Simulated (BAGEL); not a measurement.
**GeSiH3ClO (SMILES [SiH3][O][Ge][Cl]) at B3LYP/6-31G(d) (density fitting with cc-pvqz-jkfit, spherical functions)**

What is the energy change on altering one bond length of GeSiH3ClO at B3LYP/6-31G* (density fitting with cc-pvqz-jkfit, spherical functions)? 

Program for the calculation: BAGEL 1.2.2.

1 further run of the same task is left out (set aside as unsound or not needed).

## 1. Starting point

The species is GeSiH3ClO (7 atoms), meant as a singlet with charge 0. As SMILES, `[SiH3][O][Ge][Cl]`. The coordinates come from a PBE0-D4/def2-TZVP relaxation. This is one conformer, not always the lowest.

Bond lengths: Si1–O2 1.655 Å, O2–Ge3 1.768 Å, Ge3–Cl4 2.210 Å, Si1–H5 1.484 Å, Si1–H6 1.484 Å, Si1–H7 1.484 Å. Angles: Si1–O2–Ge3 138.4°, O2–Ge3–Cl4 99.4°, O2–Si1–H5 107.2°, O2–Si1–H6 110.4°, O2–Si1–H7 110.5°, H5–Si1–H6 109.5°, H5–Si1–H7 109.5°, H6–Si1–H7 109.7°.

## 2. The energy at B3LYP/6-31G(d) (density fitting with cc-pvqz-jkfit, spherical functions)

Input file dft.json:

```json
{ "bagel" : [

{
  "title" : "molecule",
  "basis" : "6-31gs.json",
  "df_basis" : "cc-pvqz-jkfit",
  "angstrom" : true,
  "geometry" : [
    { "atom" : "Si", "xyz" : [       0.184400,       0.664200,      -0.614200 ] },
    { "atom" : "O", "xyz" : [       0.434500,      -0.959500,      -0.413800 ] },
    { "atom" : "Ge", "xyz" : [       0.076600,      -2.215900,       0.776900 ] },
    { "atom" : "Cl", "xyz" : [      -0.991800,      -0.995100,       2.277600 ] },
    { "atom" : "H", "xyz" : [       0.795900,       1.045400,      -1.911300 ] },
    { "atom" : "H", "xyz" : [      -1.268900,       0.965100,      -0.643300 ] },
    { "atom" : "H", "xyz" : [       0.830700,       1.427800,       0.482400 ] }
  ]
},

{
  "title" : "ks",
  "xc_func" : "b3lyp"
},

{
  "title" : "print",
  "file" : "orbitals.molden",
  "orbitals" : true
}

]}
```

The basis set 6-31G* is read from a file made from the Basis Set Exchange's data (not shown).

Run with:

```console
BAGEL_NUM_THREADS=1 BAGEL dft.json > dft.out
```

What it wrote:

```text
* using 1 threads per process

  ===============================================================
  ===============================================================

  *** Geometry ***

  { "atom" : "Si", "xyz" : [      0.348465,      1.255156,     -1.160670 ] },
  { "atom" : "O", "xyz" : [      0.821086,     -1.813192,     -0.781969 ] },
  { "atom" : "Ge", "xyz" : [      0.144753,     -4.187444,      1.468128 ] },
  { "atom" : "Cl", "xyz" : [     -1.874230,     -1.880466,      4.304040 ] },
  { "atom" : "H", "xyz" : [      1.504033,      1.975520,     -3.611834 ] },
  { "atom" : "H", "xyz" : [     -2.397873,      1.823775,     -1.215661 ] },
  { "atom" : "H", "xyz" : [      1.569795,      2.698151,      0.911604 ] },

  Number of auxiliary basis functions:      773

  Since a DF basis is specified, we compute 2- and 3-index integrals:
    o Being stored without compression. Storage requirement is 0.048 GB

  Number of basis functions:       88
  Number of electrons      :       74

    * METHOD: MOLECULE                             0.60

  *** Kohn-Sham DFT ***

    * Removing 12221 points whose weight is below 1.00e-10
    * Grid points: 92121

  === Nuclear Repulsion ===
   416.5511977919

       - DIIS with orbital gradients will be used.

  === KS iteration (b3lyp / 6-31gs.json) ===
      0      -2806.27641452          0.12843788           0.50
      1      -2561.17363303          0.19921031           0.42
      2      -2658.60788820          0.12361557           0.42
      3      -2777.65026307          0.15403743           0.42
      4      -2892.12231405          0.11725033           0.42
      5      -2810.08388898          0.17512141           0.41
      6      -2808.59363450          0.17611512           0.42
      7      -2803.68333386          0.18672849           0.41
      8      -2776.64650611          0.19205362           0.41
      9      -2898.40896914          0.07789863           0.43
     10      -2888.26469682          0.12738200           0.42
     11      -2902.96275114          0.03450996           0.42
     12      -2903.41734804          0.02018819           0.42
     13      -2903.54133323          0.00769496           0.42
     14      -2903.57395920          0.00217111           0.43
     15      -2903.57967192          0.00030280           0.41
     16      -2903.57977107          0.00010051           0.42
     17      -2903.57977840          0.00000938           0.42
     18      -2903.57977845          0.00000818           0.43
     19      -2903.57977849          0.00000100           0.41
     20      -2903.57977850          0.00000050           0.40
     21      -2903.57977850          0.00000016           0.40
     22      -2903.57977850          0.00000005           0.41
     23      -2903.57977850          0.00000001           0.42
     24      -2903.57977850          0.00000000           0.41
    * SCF iteration converged.

    * Permanent dipole moment:
           (   -0.266618,     0.346954,     0.356620) a.u.

    * METHOD: KS                                  10.91

    * METHOD: PRINT                                0.01

  ===============================================================
```

Wall time 12 s (1 thread of Intel Xeon 6975P-C (Granite Rapids), shared host); peak memory 0.47 GiB.

## 3. The distorted shape at the same level

Input file job.json:

```json
{ "bagel": [

{
  "title": "molecule",
  "basis": "6-31gs.json",
  "df_basis": "cc-pvqz-jkfit",
  "angstrom": true,
  "geometry": [
    { "atom": "Si", "xyz": [   -0.549401,    0.206760,    0.942321 ] },
    { "atom": "O", "xyz": [   -0.299301,   -1.416940,    1.142721 ] },
    { "atom": "Ge", "xyz": [   -0.657201,   -2.673340,    2.333421 ] },
    { "atom": "Cl", "xyz": [   -1.725601,   -1.452540,    3.834121 ] },
    { "atom": "H", "xyz": [    0.795900,    1.045400,   -1.911300 ] },
    { "atom": "H", "xyz": [   -2.002701,    0.507660,    0.913221 ] },
    { "atom": "H", "xyz": [    0.096899,    0.970360,    2.038921 ] }
  ]
},
{
  "title": "ks",
  "xc_func": "b3lyp"
},
{
  "title": "print",
  "file": "orbitals.molden",
  "orbitals": true
}

]}
```

The basis set 6-31G* is read from a file made from the Basis Set Exchange's data (not shown).

Run with:

```console
BAGEL_NUM_THREADS=1 BAGEL job.json > job.out
```

What it wrote:

```text
* using 1 threads per process

  ===============================================================
  ===============================================================

  *** Geometry ***

  { "atom" : "Si", "xyz" : [     -1.038217,      0.390720,      1.780729 ] },
  { "atom" : "O", "xyz" : [     -0.565597,     -2.677629,      2.159430 ] },
  { "atom" : "Ge", "xyz" : [     -1.241930,     -5.051880,      4.409527 ] },
  { "atom" : "Cl", "xyz" : [     -3.260913,     -2.744903,      7.245439 ] },
  { "atom" : "H", "xyz" : [      1.504033,      1.975520,     -3.611834 ] },
  { "atom" : "H", "xyz" : [     -3.784556,      0.959338,      1.725738 ] },
  { "atom" : "H", "xyz" : [      0.183113,      1.833715,      3.853002 ] },

  Number of auxiliary basis functions:      773

  Since a DF basis is specified, we compute 2- and 3-index integrals:
    o Being stored without compression. Storage requirement is 0.048 GB

  Number of basis functions:       88
  Number of electrons      :       74

    * METHOD: MOLECULE                             0.54

  *** Kohn-Sham DFT ***

    * Removing 11246 points whose weight is below 1.00e-10
    * Grid points: 93096

  === Nuclear Repulsion ===
   411.5056172135

       - DIIS with orbital gradients will be used.

  === KS iteration (b3lyp / 6-31gs.json) ===
      0      -2806.96530244          0.12797633           0.49
      1      -2563.84520265          0.20091287           0.43
      2      -2660.82947384          0.12347895           0.42
      3      -2775.06345632          0.15253393           0.43
      4      -2891.09172303          0.11177604           0.43
      5      -2860.13535911          0.18207215           0.42
      6      -2811.82713215          0.16663037           0.44
      7      -2811.07308948          0.16252433           0.41
      8      -2850.92649843          0.17488094           0.41
      9      -2891.02491333          0.08527087           0.42
[... 22 lines of this table left out ...]
     32      -2903.41671472          0.00000008           0.42
     33      -2903.41671472          0.00000001           0.42
     34      -2903.41671472          0.00000002           0.42
     35      -2903.41671472          0.00000000           0.42
    * SCF iteration converged.

    * Permanent dipole moment:
           (    0.177615,     0.777601,    -0.649524) a.u.

    * METHOD: KS                                  15.57

    * METHOD: PRINT                                0.01

  ===============================================================
```

Run time: 17 s. Hardware: 1 thread of Intel Xeon 6975P-C (Granite Rapids), shared host; peak memory 0.47 GiB.

## 4. Summary of results

Level: B3LYP/6-31G* (density fitting with cc-pvqz-jkfit, spherical functions).

| quantity | value |
| --- | --- |
| first shape: total energy | -2903.57978 Eh |
| first shape: dipole moment | 1.43 D |
| first shape: HOMO energy | -7.90 eV |
| first shape: LUMO energy | -2.71 eV |
| first shape: HOMO–LUMO gap | 5.18 eV |
| distorted shape: total energy | -2903.41671 Eh |
| distorted shape: dipole moment | 2.61 D |
| distorted shape: HOMO energy | -6.03 eV |
| distorted shape: LUMO energy | -3.51 eV |
| distorted shape: HOMO–LUMO gap | 2.52 eV |
| energy change with the Si1–H5 bond stretched from 1.484 to 3.264 Å | 4.437 eV |

**Reading.** One bond (distorted shape) is far stretched, which a spin-restricted single reference describes badly; a broken-symmetry solution may lie lower. With the Si1–H5 bond stretched from 1.484 to 3.264 Å the energy rises by 4.44 eV (428 kJ/mol). The first shape isn't relaxed at this level, so the change isn't measured from a minimum. A restricted reference can't describe the breaking bond well at this length.
